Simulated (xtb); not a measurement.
**GFN2-xTB run of C2H7BrSeSi (SMILES CC[Se][SiH2]Br)**

Aim: a structure relaxation of C2H7BrSeSi. 

Program for the calculation: xtb 6.7.1.

3 further runs of the same task are left out: 1 that didn't finish, 2 set aside as unsound or not needed.

## 1. The structure to begin with

The species is C2H7BrSeSi (12 atoms), meant as a singlet with charge 0. SMILES: `CC[Se][SiH2]Br`. Geometry: a GFN2-xTB relaxation, a rough one for these elements and not checked as a minimum. This is one conformer, not always the lowest. The run starts from this shape.

Bond lengths: C1–C2 1.514 Å, C2–Se3 1.984 Å, Se3–Si4 2.268 Å, Si4–Br5 2.223 Å, C1–H6 1.089 Å, C1–H7 1.089 Å, C1–H8 1.089 Å, C2–H9 1.092 Å, C2–H10 1.091 Å, Si4–H11 1.457 Å, Si4–H12 1.451 Å. Some angles: C1–C2–Se3 113.1°, C2–Se3–Si4 100.1°, Se3–Si4–Br5 110.7°, C1–C2–H9 111.7°, C1–C2–H10 111.3°, Se3–C2–H9 107.2°, Se3–C2–H10 104.1°, C2–C1–H6 111.3°, C2–C1–H7 110.9°, C2–C1–H8 109.3°.

## 2. A geometry optimisation at GFN2-xTB

.CHRG

```
0
```

.UHF

```
0
```

geom.xyz

```xyz
12

C     -0.864940     1.051830     0.866770
C      0.567640     1.124730     0.382520
Se     1.554230    -0.582040     0.606350
Si     0.410920    -1.897620    -0.844940
Br    -0.234180    -0.729200    -2.622490
H     -1.453890     0.369200     0.255880
H     -0.908450     0.720330     1.902870
H     -1.317800     2.039480     0.800330
H      0.623970     1.393600    -0.674190
H      1.145540     1.844160     0.963810
H     -0.836560    -2.414710    -0.297430
H      1.313530    -2.919740    -1.339490
```

Launch:

```sh
$ xtb geom.xyz -o vtight | tee xtb.out
```

What it wrote:

```text
* xtb version 6.7.1
[...]
          :  # basis functions                  45          :
[...]
          :  # electrons                        32          :
[...]
          :  Hamiltonian                  GFN2-xTB          :
[...]
          :  net charge                          0          :
          :  unpaired electrons                  0          :
[...]
   *** convergence criteria satisfied after 17 iterations ***
[...]
   *** GEOMETRY OPTIMIZATION CONVERGED AFTER 6 ITERATIONS ***
[...]
   *** convergence criteria satisfied after 3 iterations ***
[...]
         ::                     SUMMARY                     ::
         :::::::::::::::::::::::::::::::::::::::::::::::::::::
         :: total energy             -16.910553489313 Eh    ::
         :: gradient norm              0.000058637595 Eh/a0 ::
         :: HOMO-LUMO gap              3.806362472691 eV    ::
         ::.................................................::
         :: SCC energy               -17.046772238057 Eh    ::
         :: -> isotropic ES            0.023918811769 Eh    ::
         :: -> anisotropic ES         -0.002106696541 Eh    ::
         :: -> anisotropic XC         -0.009582834843 Eh    ::
         :: -> dispersion             -0.010086987733 Eh    ::
         :: repulsion energy           0.136218748743 Eh    ::
         :: add. restraining           0.000000000000 Eh    ::
         :: total charge              -0.000000000000 e     ::
         :::::::::::::::::::::::::::::::::::::::::::::::::::::
[...]
        16        2.0000           -0.3847467             -10.4695 (HOMO)
        17                         -0.2448655              -6.6631 (LUMO)
[...]
     #   Z          covCN         q      C6AA      α(0)
     1   6 C        3.772    -0.098    22.404     6.745
     2   6 C        3.787    -0.006    20.699     6.480
     3  34 Se       1.866    -0.336   247.280    27.401
     4  14 Si       3.544     0.522    98.626    19.137
     5  35 Br       0.833    -0.203   190.432    22.249
     6   1 H        0.925     0.044     2.392     2.419
     7   1 H        0.925     0.049     2.328     2.386
     8   1 H        0.925     0.050     2.323     2.383
     9   1 H        0.924     0.059     2.214     2.327
    10   1 H        0.925     0.056     2.247     2.344
    11   1 H        0.920    -0.065     4.468     3.306
    12   1 H        0.922    -0.072     4.682     3.384
[...]
molecular dipole:
                 x           y           z       tot (Debye)
 q only:       -0.556      -0.096       0.143
   full:       -0.175      -0.640       1.220       3.529
molecular quadrupole (traceless):
[...]
          | TOTAL ENERGY              -16.910553489313 Eh   |
          | GRADIENT NORM               0.000058637595 Eh/α |
          | HOMO-LUMO GAP               3.806362472691 eV   |
           -------------------------------------------------
[...]
```

Standard error:

```text
normal termination of xtb
```

Wall time 0.23 s (1 thread of Intel Xeon at 2.50GHz (Skylake/Cascade Lake), shared host).

Step by step:

| step | energy from the first frame kept (eV) |
| --- | --- |
| 0 | 0.0000 |
| 1 | 0.0000 |
| 2 | 0.0000 |
| 3 | 0.0000 |
| 4 | 0.0000 |
| 5 | 0.0000 |

After the run. Bond lengths: C1–C2 1.514 Å, C2–Se3 1.984 Å, Se3–Si4 2.267 Å, Si4–Br5 2.223 Å, C1–H6 1.089 Å, C1–H7 1.089 Å, C1–H8 1.089 Å, C2–H9 1.092 Å, C2–H10 1.091 Å, Si4–H11 1.457 Å, Si4–H12 1.451 Å. Some angles: C1–C2–Se3 113.2°, C2–Se3–Si4 100.2°, Se3–Si4–Br5 110.7°, C1–C2–H9 111.7°, C1–C2–H10 111.3°, Se3–C2–H9 107.2°, Se3–C2–H10 104.1°, C2–C1–H6 111.3°, C2–C1–H7 110.9°, C2–C1–H8 109.3°.

## 3. Results

At GFN2-xTB:

```
                      quantity          value
       total energy at the end   -16.91055 Eh
                 dipole moment         3.53 D
                   HOMO energy      -10.47 eV
                   LUMO energy       -6.66 eV
                 HOMO–LUMO gap        3.81 eV
             dispersion energy  -26.48 kJ/mol
mean polarisability (D4 model)    100.6 bohr³
```

**Reading.** At the final geometry: Bond lengths: C1–C2 1.514 Å, C2–Se3 1.984 Å, Se3–Si4 2.267 Å, Si4–Br5 2.223 Å, C1–H6 1.089 Å, C1–H7 1.089 Å, C1–H8 1.089 Å, C2–H9 1.092 Å, C2–H10 1.091 Å, Si4–H11 1.457 Å, Si4–H12 1.451 Å. Some angles: C1–C2–Se3 113.2°, C2–Se3–Si4 100.2°, Se3–Si4–Br5 110.7°, C1–C2–H9 111.7°, C1–C2–H10 111.3°, Se3–C2–H9 107.2°, Se3–C2–H10 104.1°, C2–C1–H6 111.3°, C2–C1–H7 110.9°, C2–C1–H8 109.3°. The optimisation took 6 steps and changed the energy by -0.000 eV.
